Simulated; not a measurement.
# C2H8O3Si: molecular dynamics, part 2 of 2

The plan is to follow the molecule's vibrations and see whether its bonds hold. The start is relaxed first. Runs: 400 steps of 1 fs at constant energy, with velocities drawn for 300 K; 400 steps of 0.5 fs at constant energy (fourth-order Milne integrator), with velocities drawn for 500 K. SMILES of the start: OCC(O)[SiH2]O.

RKS B3LYP-D4/STO-3G. The steps go on from the part before.

## Step 8: Frames from the trajectory

Extended XYZ, with forces in eV/Å:

```xyz
14
time_fs=57.0 T=185 dE=0.1832
O    -1.004   -2.021    0.443   -0.116   -0.762    0.974
C    -0.116   -1.312   -0.467    0.229    0.692   -1.311
C     0.457   -0.053    0.275    0.119    0.803    0.033
O    -0.512    0.226    1.348   -0.847   -0.711    0.380
Si    0.555    1.629   -0.690   -0.193   -0.427   -0.323
O    -0.602    2.529    0.203    0.214   -0.037    0.029
H    -0.354   -2.563    1.027   -0.131    0.018    0.013
H    -0.831   -0.982   -1.250    0.361   -0.014   -0.340
H     0.697   -1.924   -0.915   -0.255   -0.188    0.041
H     1.446   -0.268    0.719    0.237   -0.435    0.149
H    -1.091   -0.695    1.271    0.715    1.234    0.035
H     1.930    2.156   -0.779   -0.553   -0.094    0.322
H     0.151    1.419   -2.085    0.006    0.084    0.334
H    -0.871    1.790    0.905    0.214   -0.162   -0.336
14
time_fs=114.0 T=186 dE=0.1804
O    -0.983   -2.026    0.444   -0.965   -0.169    0.552
C    -0.098   -1.318   -0.483    0.209    0.227   -0.657
C     0.461   -0.057    0.303    0.735    0.305   -0.453
O    -0.551    0.223    1.329   -0.030   -0.088    0.145
Si    0.528    1.627   -0.693    0.271   -0.886   -0.435
O    -0.544    2.554    0.223    0.019    0.782   -0.323
H    -0.362   -2.523    1.086    0.355   -0.086   -0.122
H    -0.776   -0.969   -1.296    0.215   -0.311   -0.024
H     0.675   -2.011   -0.885    0.026    0.358   -0.087
H     1.429   -0.379    0.766   -0.122    0.320    0.013
H    -1.059   -0.701    1.230   -0.301    0.379    0.242
H     1.818    2.237   -0.899    0.295    0.034    0.390
H     0.091    1.376   -2.053   -0.260   -0.108   -0.010
H    -0.870    1.801    0.833   -0.447   -0.755    0.768
14
time_fs=171.0 T=147 dE=0.2397
O    -1.076   -1.949    0.433    0.598   -0.072    0.009
C    -0.107   -1.311   -0.500    0.656    0.295    0.034
C     0.547   -0.048    0.287   -1.079   -0.262    0.348
O    -0.449    0.199    1.381    0.423    1.081   -0.263
Si    0.548    1.626   -0.680    0.506    0.204   -0.867
O    -0.665    2.492    0.189    0.490   -0.839   -0.474
H    -0.409   -2.432    1.057   -0.474   -0.062   -0.015
H    -0.693   -1.022   -1.393   -0.009    0.238    0.047
H     0.665   -2.038   -0.814    0.115   -0.069   -0.092
H     1.499   -0.351    0.774    0.130   -0.103   -0.303
H    -1.073   -0.612    1.182   -0.308   -0.274    0.184
H     1.808    2.377   -0.841   -0.342   -0.365    0.605
H     0.315    1.236   -2.077   -0.482    0.223    0.353
H    -0.890    1.669    0.809   -0.224    0.006    0.433
14
time_fs=229.0 T=109 dE=0.3019
O    -1.172   -1.831    0.404    0.514    0.256   -0.267
C    -0.132   -1.253   -0.508    0.598   -0.111    0.318
C     0.629   -0.062    0.306   -1.395    0.091   -0.716
O    -0.283    0.177    1.469    0.145    0.401   -0.527
Si    0.570    1.638   -0.633   -0.073   -0.730   -1.141
O    -0.814    2.325    0.044   -0.440   -0.907    1.738
H    -0.590   -2.455    0.985   -0.295    0.130   -0.081
H    -0.650   -0.916   -1.420   -0.304    0.347   -0.006
H     0.562   -2.048   -0.819    0.341   -0.179   -0.058
H     1.639   -0.412    0.579    0.086   -0.095    0.467
H    -1.005   -0.554    1.197    0.174    0.009    0.616
H     1.757    2.433   -0.674    0.619    0.278    0.690
H     0.394    1.424   -2.057   -0.254   -0.290   -0.033
H    -0.919    1.600    0.860    0.285    0.800   -0.999
14
time_fs=286.0 T=95 dE=0.3220
O    -1.181   -1.779    0.424   -0.389    0.319   -0.404
C    -0.168   -1.201   -0.503    0.292   -0.666   -0.726
C     0.647   -0.092    0.282   -0.317    1.003    0.308
O    -0.238    0.184    1.464    0.633    0.960   -0.265
Si    0.601    1.653   -0.616    0.727   -0.585   -0.705
O    -0.895    2.217    0.010    0.560    0.215   -0.217
H    -0.662   -2.459    0.980    0.331   -0.112   -0.043
H    -0.740   -0.763   -1.352   -0.096   -0.041    0.300
H     0.464   -2.005   -0.930    0.184    0.022    0.059
H     1.654   -0.473    0.601   -0.491    0.125   -0.067
H    -0.942   -0.541    1.237   -0.555   -0.617    0.495
H     1.869    2.416   -0.553   -0.665   -0.121    0.828
H     0.580    1.485   -2.059   -0.519   -0.218    0.032
H    -0.972    1.514    0.780    0.304   -0.284    0.405
14
time_fs=343.0 T=129 dE=0.2688
O    -1.107   -1.890    0.452    0.776   -0.496    0.199
C    -0.204   -1.206   -0.502   -0.080    0.405   -1.515
C     0.588   -0.078    0.264   -0.269    0.269    1.000
O    -0.316    0.211    1.406   -0.407    0.258    0.443
Si    0.592    1.631   -0.613    0.615   -0.288   -1.371
O    -0.798    2.326    0.038   -0.460   -0.051    0.371
H    -0.432   -2.520    0.913   -0.425   -0.024    0.136
H    -0.917   -0.732   -1.220    0.326   -0.174    0.010
H     0.469   -1.893   -1.064   -0.236   -0.079    0.181
H     1.553   -0.462    0.671   -0.015   -0.021   -0.337
H    -0.946   -0.639    1.312    0.201    0.455    0.218
H     1.731    2.493   -0.536    0.650    0.114    0.810
H     0.645    1.411   -2.047   -0.697   -0.188   -0.055
H    -0.929    1.625    0.814    0.020   -0.179   -0.089
14
time_fs=400.0 T=88 dE=0.3344
O    -1.006   -2.047    0.465   -0.081    0.553    0.475
C    -0.191   -1.274   -0.516   -0.240    0.191    0.660
C     0.520   -0.075    0.296   -0.938    0.238   -1.434
O    -0.462    0.259    1.334   -0.244   -1.088    0.921
Si    0.567    1.622   -0.651    1.250    0.415   -0.298
O    -0.668    2.527    0.150    0.251   -1.355   -0.098
H    -0.314   -2.585    1.000    0.227   -0.053   -0.217
H    -0.959   -0.845   -1.188    0.092   -0.098   -0.288
H     0.470   -1.966   -1.065    0.395    0.180   -0.246
H     1.482   -0.446    0.678    0.411   -0.034    0.458
H    -0.942   -0.700    1.410    0.077    0.878   -0.394
H     1.875    2.292   -0.661   -0.339   -0.203    0.680
H     0.495    1.401   -2.078   -0.802   -0.204   -0.169
H    -0.945    1.707    0.772   -0.059    0.581   -0.050
```

Reading of run 1. The temperature starts at 300 K and averages 152 K in the second half, where it ranges from 75 to 223 K; a mean near half the start is what vibrations about a minimum give, since they share energy equally between motion and strain. The total energy strays from its start by at most 0.53 meV/atom, 3.2 % of the mean kinetic energy, fair for a step of 1 fs. The bonding pattern survives the run.

## Step 9: Run 2

400 steps of 0.5 fs at constant energy (fourth-order milne integrator), with velocities drawn for 500 K, starting from the last frame of an earlier run, with new velocities.

input.yaml reads:

```yaml
crystal:
  periodic: [false, false, false]
  atoms:
    - { symbol: O, position_ang: [-1.006269, -2.047221, 0.464891] }
    - { symbol: C, position_ang: [-0.19083, -1.273594, -0.516304] }
    - { symbol: C, position_ang: [0.520076, -0.074639, 0.295842] }
    - { symbol: O, position_ang: [-0.461472, 0.258622, 1.333854] }
    - { symbol: Si, position_ang: [0.566651, 1.621627, -0.651415] }
    - { symbol: O, position_ang: [-0.66776, 2.526691, 0.149916] }
    - { symbol: H, position_ang: [-0.31393, -2.584784, 0.999925] }
    - { symbol: H, position_ang: [-0.958473, -0.845341, -1.188287] }
    - { symbol: H, position_ang: [0.469591, -1.966178, -1.064472] }
    - { symbol: H, position_ang: [1.481491, -0.446031, 0.677911] }
    - { symbol: H, position_ang: [-0.94152, -0.700149, 1.409765] }
    - { symbol: H, position_ang: [1.875452, 2.291917, -0.661471] }
    - { symbol: H, position_ang: [0.494792, 1.401337, -2.0779] }
    - { symbol: H, position_ang: [-0.945425, 1.706709, 0.772034] }
basis:
  gaussian: { orbitals: STO-3G }
hamiltonian:
  xc: b3lyp
  dispersion: d4
md:
  timestep: 0.5
  n_steps: 400
  ensemble: nve_milne
  temperature: 500.0
  initial_velocities: maxwell_boltzmann
  seed: 143581
scf:
  lower_state_search: "off"
```

On the command line:

```
> dft run input.yaml --threads 1 --pin off --max-ram 2048MiB --backend cpu --events-out ev --progress --plain --runs-dir out
```

Log (excerpt; [...] marks lines left out):

```text
Warning: RAYON_NUM_THREADS=1 ignored (pool sized by the plan → 1); use --threads N
[...]
Functional definition: B3LYP
[...]
627 factors; integrals over basis functions are off by at most 1.1e-5 eV
[...]
mean field -16019.69741052 eV, -588.7130212958 hartree, gradient 2.9e-6 eV, S^2 0.000000; 0 other end points of the search recorded, 0 dependent functions left out
[...]
reference -16019.69761052 eV, -588.7130286455 hartree; 29, 29 occupied and 13, 13 virtual orbitals, 627 factors
md step     0: t =     0.00 fs  T =   500.0 K  F+E_penalty+E_count = -16020.16038157 eV  E_kin = 0.775560 eV  conserved = -16019.38482158 eV  (15 SCF iters)
[...]
md step    17: t =     8.50 fs  T =   289.7 K  F+E_penalty+E_count = -16019.83418659 eV  E_kin = 0.449423 eV  conserved = -16019.38476382 eV  (18 SCF iters, 3 dispersion substeps)
[...]
md step    34: t =    17.00 fs  T =   290.0 K  F+E_penalty+E_count = -16019.83466870 eV  E_kin = 0.449892 eV  conserved = -16019.38477719 eV  (19 SCF iters, 3 dispersion substeps)
[...]
md step    51: t =    25.50 fs  T =   417.6 K  F+E_penalty+E_count = -16020.03244229 eV  E_kin = 0.647690 eV  conserved = -16019.38475246 eV  (19 SCF iters, 3 dispersion substeps)
[...]
md step    68: t =    34.00 fs  T =   401.7 K  F+E_penalty+E_count = -16020.00782769 eV  E_kin = 0.623090 eV  conserved = -16019.38473772 eV  (19 SCF iters, 3 dispersion substeps)
md step    69: t =    34.50 fs  T =   389.2 K  F+E_penalty+E_count = -16019.98847278 eV  E_kin = 0.603741 eV  conserved = -16019.38473176 eV  (19 SCF iters, 3 dispersion substeps)
```

## Step 10: The log goes on: dynamics from the last frame of an earlier run

The log, continued (excerpt; [...] marks lines left out):

```text
md step    70: t =    35.00 fs  T =   375.1 K  F+E_penalty+E_count = -16019.96654682 eV  E_kin = 0.581785 eV  conserved = -16019.38476176 eV  (19 SCF iters, 3 dispersion substeps)
[...]
md step    93: t =    46.50 fs  T =   283.4 K  F+E_penalty+E_count = -16019.82430633 eV  E_kin = 0.439548 eV  conserved = -16019.38475873 eV  (19 SCF iters, 3 dispersion substeps)
[...]
md step   116: t =    58.00 fs  T =   347.9 K  F+E_penalty+E_count = -16019.92446070 eV  E_kin = 0.539654 eV  conserved = -16019.38480646 eV  (19 SCF iters, 3 dispersion substeps)
[...]
md step   139: t =    69.50 fs  T =   383.4 K  F+E_penalty+E_count = -16019.97948239 eV  E_kin = 0.594734 eV  conserved = -16019.38474878 eV  (19 SCF iters, 3 dispersion substeps)
[...]
md step   161: t =    80.50 fs  T =   323.4 K  F+E_penalty+E_count = -16019.88638632 eV  E_kin = 0.501644 eV  conserved = -16019.38474256 eV  (19 SCF iters, 3 dispersion substeps)
md step   162: t =    81.00 fs  T =   316.9 K  F+E_penalty+E_count = -16019.87631588 eV  E_kin = 0.491571 eV  conserved = -16019.38474500 eV  (19 SCF iters, 3 dispersion substeps)
```

## Step 11: The log goes on: dynamics from the last frame of an earlier run

Output, continued (excerpt; [...] marks lines left out):

```text
md step   163: t =    81.50 fs  T =   313.8 K  F+E_penalty+E_count = -16019.87149149 eV  E_kin = 0.486728 eV  conserved = -16019.38476301 eV  (19 SCF iters, 3 dispersion substeps)
[...]
md step   181: t =    90.50 fs  T =   404.5 K  F+E_penalty+E_count = -16020.01222115 eV  E_kin = 0.627503 eV  conserved = -16019.38471829 eV  (19 SCF iters, 3 dispersion substeps)
[...]
md step   199: t =    99.50 fs  T =   221.7 K  F+E_penalty+E_count = -16019.72867520 eV  E_kin = 0.343927 eV  conserved = -16019.38474866 eV  (19 SCF iters, 3 dispersion substeps)
[...]
md step   217: t =   108.50 fs  T =   371.3 K  F+E_penalty+E_count = -16019.96074314 eV  E_kin = 0.575978 eV  conserved = -16019.38476479 eV  (19 SCF iters, 3 dispersion substeps)
[...]
Atom 6 at    -0.514622    -2.452489     1.073448 Å, force    -0.552655     0.229171    -0.623290 eV/Å
Atom 7 at    -0.781157    -0.916393    -1.334098 Å, force     0.157138     0.166785    -0.030320 eV/Å
Atom 8 at     0.591804    -1.979815    -0.877691 Å, force     0.186163    -0.468595    -0.219310 eV/Å
Atom 9 at     1.617426    -0.407946     0.610951 Å, force    -1.089498     0.072016    -0.002172 eV/Å
Atom 10 at    -0.960718    -0.590054     1.318042 Å, force    -0.634244    -0.507444    -0.002769 eV/Å
Atom 11 at     1.872688     2.323829    -0.642465 Å, force     0.116203     0.154082     0.854283 eV/Å
Atom 12 at     0.492911     1.526787    -2.173144 Å, force    -0.411144    -0.245714     1.656848 eV/Å
Atom 13 at    -0.973726     1.553327     0.728829 Å, force     0.085962     0.397691     0.286954 eV/Å
Dipole moment:     0.256483    -0.779847     0.014933 e Å
Checks for a lower state left out: stability, starts, cluster_reference, orbital_swaps, neighbouring_geometries, increment
```

It took 6.7 min on 1 thread of AMD EPYC 9R45 (Zen 5), shared host; peak memory 0.12 GiB.

## Step 12: Frames and traces

One step in 21; energies are changes from step 0:

| time (fs) | T (K) | potential energy change (meV/atom) | total energy change (meV/atom) |
| --- | --- | --- | --- |
| 0.0 | 500 | 0.0 | 0.00 |
| 10.5 | 272 | 25.2 | 0.00 |
| 21.0 | 387 | 12.6 | 0.01 |
| 31.5 | 447 | 5.9 | 0.01 |
| 42.0 | 255 | 27.2 | 0.01 |
| 52.5 | 331 | 18.7 | 0.00 |
| 63.0 | 453 | 5.2 | 0.00 |
| 73.5 | 251 | 27.5 | 0.01 |
| 84.0 | 312 | 20.8 | 0.01 |
| 94.5 | 353 | 16.3 | 0.01 |
| 105.0 | 335 | 18.3 | 0.01 |
| 115.5 | 406 | 10.5 | 0.01 |
| 126.0 | 410 | 10.0 | 0.01 |
| 136.5 | 380 | 13.3 | 0.01 |
| 147.0 | 406 | 10.4 | 0.01 |
| 157.5 | 287 | 23.6 | 0.00 |
| 168.0 | 375 | 13.9 | 0.01 |
| 178.5 | 431 | 7.7 | 0.01 |
| 189.0 | 276 | 24.8 | 0.00 |
| 199.5 | 466 | 3.8 | 0.00 |
| 200.0 | 470 | 3.4 | 0.00 |

time (fs), T (K) and a bar:
```
      0.0        500 ##############################
      8.5        290 ##
     17.5        329 #######
     26.0        405 #################
     35.0        375 #############
     43.5        305 ####
     52.0        357 ###########
     61.0        377 ##############
     69.5        383 ##############
     78.5        339 #########
     87.0        285 #
     95.5        327 #######
    104.5        345 #########
    113.0        379 ##############
    121.5        374 #############
    130.5        315 #####
    139.0        353 ##########
    148.0        414 ###################
    156.5        319 ######
    165.0        371 #############
    174.0        292 ##
    182.5        274 
    191.5        385 ###############
    200.0        470 ##########################
```

Maxima of the velocity power spectrum (cm⁻¹, relative height; resolution about 330 cm⁻¹): 500 (100), 1170 (65), 1580 (42), 2590 (39), 3340 (26).

## Step 13: Positions and forces

Positions (Å) and forces (eV/Å):

```xyz
14
time_fs=28.5 T=410 dE=0.1389
O    -1.023   -1.968    0.500    0.680   -0.354    0.043
C    -0.193   -1.253   -0.517   -0.200   -0.163   -0.318
C     0.463   -0.031    0.223    1.036   -1.167    0.508
O    -0.434    0.263    1.363    0.022   -1.221    0.124
Si    0.605    1.639   -0.635    1.824    0.979    0.248
O    -0.719    2.361    0.119    0.087    1.395   -0.352
H    -0.327   -2.628    0.898   -0.485    0.382   -0.036
H    -0.881   -0.919   -1.292   -0.752    0.251   -0.469
H     0.526   -1.929   -1.016    0.251   -0.053    0.189
H     1.430   -0.450    0.602   -0.025    0.492    0.096
H    -0.918   -0.699    1.347   -0.128    0.863    0.234
H     2.041    2.152   -0.643   -1.361   -0.332    0.921
H     0.432    1.718   -2.011   -0.680   -0.491   -1.767
H    -0.865    1.656    0.852   -0.269   -0.581    0.578
14
time_fs=57.0 T=313 dE=0.2905
O    -1.076   -1.969    0.439    0.418    0.001    0.249
C    -0.211   -1.242   -0.529    0.910   -0.444    0.383
C     0.522   -0.069    0.251   -0.100   -0.878    1.555
O    -0.315    0.161    1.477   -0.517    1.242   -0.082
Si    0.580    1.632   -0.637    1.724    0.687    0.225
O    -0.760    2.444    0.028    0.085    1.549   -2.424
H    -0.376   -2.366    1.101   -0.344    0.088   -0.586
H    -0.897   -0.805   -1.256   -0.483   -0.059   -0.663
H     0.534   -1.923   -1.035   -0.563    0.388    0.166
H     1.478   -0.489    0.683   -0.091    0.483   -0.824
H    -1.092   -0.535    1.355    0.617   -0.144   -0.464
H     1.756    2.484   -0.364   -0.219   -0.650    0.470
H     0.802    1.523   -2.065   -1.010   -0.268   -0.194
H    -0.958    1.865    0.795   -0.427   -1.996    2.189
14
time_fs=85.5 T=279 dE=0.3421
O    -1.088   -1.957    0.398    0.132    0.205    0.224
C    -0.211   -1.192   -0.520    0.799   -1.287   -0.840
C     0.550   -0.096    0.283    0.303    1.617    1.067
O    -0.275    0.345    1.463   -0.711   -1.631   -0.327
Si    0.588    1.591   -0.594   -0.453   -0.503   -3.167
O    -0.819    2.360    0.023    0.821    0.333   -0.737
H    -0.641   -2.882    0.438    0.054    0.274    0.187
H    -0.865   -0.730   -1.278   -0.291    0.243   -0.157
H     0.523   -1.849   -1.099   -0.705    0.596    0.705
H     1.471   -0.465    0.772    0.461   -0.309   -0.740
H    -0.779   -0.567    1.530   -0.553    0.292    0.509
H     1.840    2.222   -0.575    1.132    0.851    0.988
H     0.565    1.402   -2.100   -0.631   -0.037    1.404
H    -0.935    1.703    0.800   -0.359   -0.644    0.883
14
time_fs=114.5 T=412 dE=0.1369
O    -1.080   -1.836    0.454   -0.472   -0.228   -0.417
C    -0.200   -1.125   -0.523    0.136   -1.491   -0.233
C     0.544   -0.033    0.301   -0.228   -0.275    0.443
O    -0.355    0.184    1.495    0.765    0.735   -0.370
Si    0.616    1.623   -0.660   -0.074   -0.547   -0.216
O    -0.808    2.246    0.030   -0.054    0.015    0.623
H    -0.569   -2.679    0.677    0.431   -0.469    0.252
H    -0.918   -0.672   -1.222   -0.067    0.138   -0.465
H     0.489   -1.843   -1.080   -0.725    0.756    0.512
H     1.529   -0.417    0.623    0.161   -0.107    0.191
H    -0.883   -0.748    1.503    0.430    0.682   -0.828
H     1.941    2.138   -0.550    0.469    0.727    0.883
H     0.614    1.545   -2.112   -0.703   -0.405    0.048
H    -0.890    1.514    0.816   -0.069    0.471   -0.423
14
time_fs=143.0 T=253 dE=0.3835
O    -1.130   -1.893    0.423   -0.038    0.541   -0.113
C    -0.207   -1.244   -0.537    0.462    0.317   -0.156
C     0.586   -0.114    0.257   -0.505    1.442    0.039
O    -0.274    0.305    1.445   -0.750   -2.603   -0.755
Si    0.589    1.625   -0.608    1.894    0.211    1.774
O    -0.812    2.282    0.038   -1.262    0.822   -0.020
H    -0.473   -2.331    1.065    0.283   -0.492    0.278
H    -0.868   -0.786   -1.280   -0.418    0.154   -0.423
H     0.485   -1.937   -1.098   -0.395    0.186    0.653
H     1.559   -0.553    0.525    0.254    0.162    0.674
H    -1.028   -0.460    1.260    0.822    0.794    0.738
H     1.732    2.568   -0.385   -0.544   -0.892    0.422
H     0.802    1.384   -1.950   -0.715   -0.245   -2.175
H    -0.973    1.708    0.908    0.912   -0.396   -0.937
14
time_fs=171.5 T=364 dE=0.2103
O    -1.123   -1.879    0.477   -0.020    0.028   -0.299
C    -0.158   -1.274   -0.498   -0.582   -0.609    0.011
C     0.520   -0.075    0.226    0.539    0.422    0.059
O    -0.292    0.218    1.448    0.234   -0.404   -0.385
Si    0.594    1.642   -0.610    1.745    1.171   -1.283
O    -0.813    2.363    0.003    0.399   -0.949    1.309
H    -0.774   -2.828    0.664    0.213    0.405    0.035
H    -0.757   -0.938   -1.354   -0.307    0.018   -0.521
H     0.609   -1.989   -0.845   -0.119   -0.210   -0.096
H     1.569   -0.413    0.378   -0.117    0.107    1.074
H    -0.910   -0.657    1.421    0.548    0.491   -0.061
H     1.953    2.268   -0.381   -1.203   -0.513    0.572
H     0.618    1.759   -2.048   -0.446   -0.596   -0.297
H    -0.830    1.653    0.808   -0.883    0.639   -0.117
14
time_fs=200.0 T=470 dE=0.0472
O    -1.147   -1.913    0.436    1.407    0.128    0.459
C    -0.145   -1.264   -0.495   -0.666   -0.327    0.206
C     0.573   -0.094    0.280    0.460    1.255   -0.044
O    -0.333    0.226    1.425    0.627    0.380   -0.233
Si    0.596    1.644   -0.648   -0.507   -0.376   -2.085
O    -0.793    2.380    0.088    0.822   -0.858   -0.221
H    -0.515   -2.453    1.073   -0.553    0.229   -0.623
H    -0.781   -0.916   -1.334    0.157    0.167   -0.030
H     0.592   -1.980   -0.878    0.186   -0.469   -0.219
H     1.617   -0.408    0.611   -1.089    0.072   -0.002
H    -0.961   -0.590    1.318   -0.634   -0.507   -0.003
H     1.873    2.324   -0.642    0.116    0.154    0.854
H     0.493    1.527   -2.173   -0.411   -0.246    1.657
H    -0.974    1.553    0.729    0.086    0.398    0.287
```

On run 2: The total energy strays from its start by at most 0.03 meV/atom, under 0.1 % of the mean kinetic energy, which is good for a step of 0.5 fs. The bonds all hold.

## Step 14: Summary of results

What follows sums up all 2 parts.

| quantity | value |
| --- | --- |
| relaxation of the start | 35 moves, 1.399 eV lower |
| run 1: length | 400 steps of 1 fs |
| run 1: temperature, first and last step | 300 and 88 K |
| run 1: temperature, second half | mean 152 K, from 75 to 223 K |
| run 1: potential energy, second half | +17 meV/atom from this run's first step |
| run 1: largest change of the total energy | 0.53 meV/atom |
| run 1: bonds formed or broken | 0 |
| run 2: length | 400 steps of 0.5 fs |
| run 2: temperature, first and last step | 500 and 470 K |
| run 2: temperature, second half | mean 350 K, from 231 to 470 K |
| run 2: potential energy, second half | +17 meV/atom from this run's first step |
| run 2: largest change of the total energy | 0.03 meV/atom |
| run 2: bonds formed or broken | 0 |

What this shows: Mean temperatures of the second halves: 152 K, 350 K. No bond formed or broke in any run. A run of 200 fs with 14 atoms shows the motion but fixes no equilibrium value. The nuclei move classically, without zero-point motion, which matters most for hydrogen. In so small a basis the energies are only a sketch.
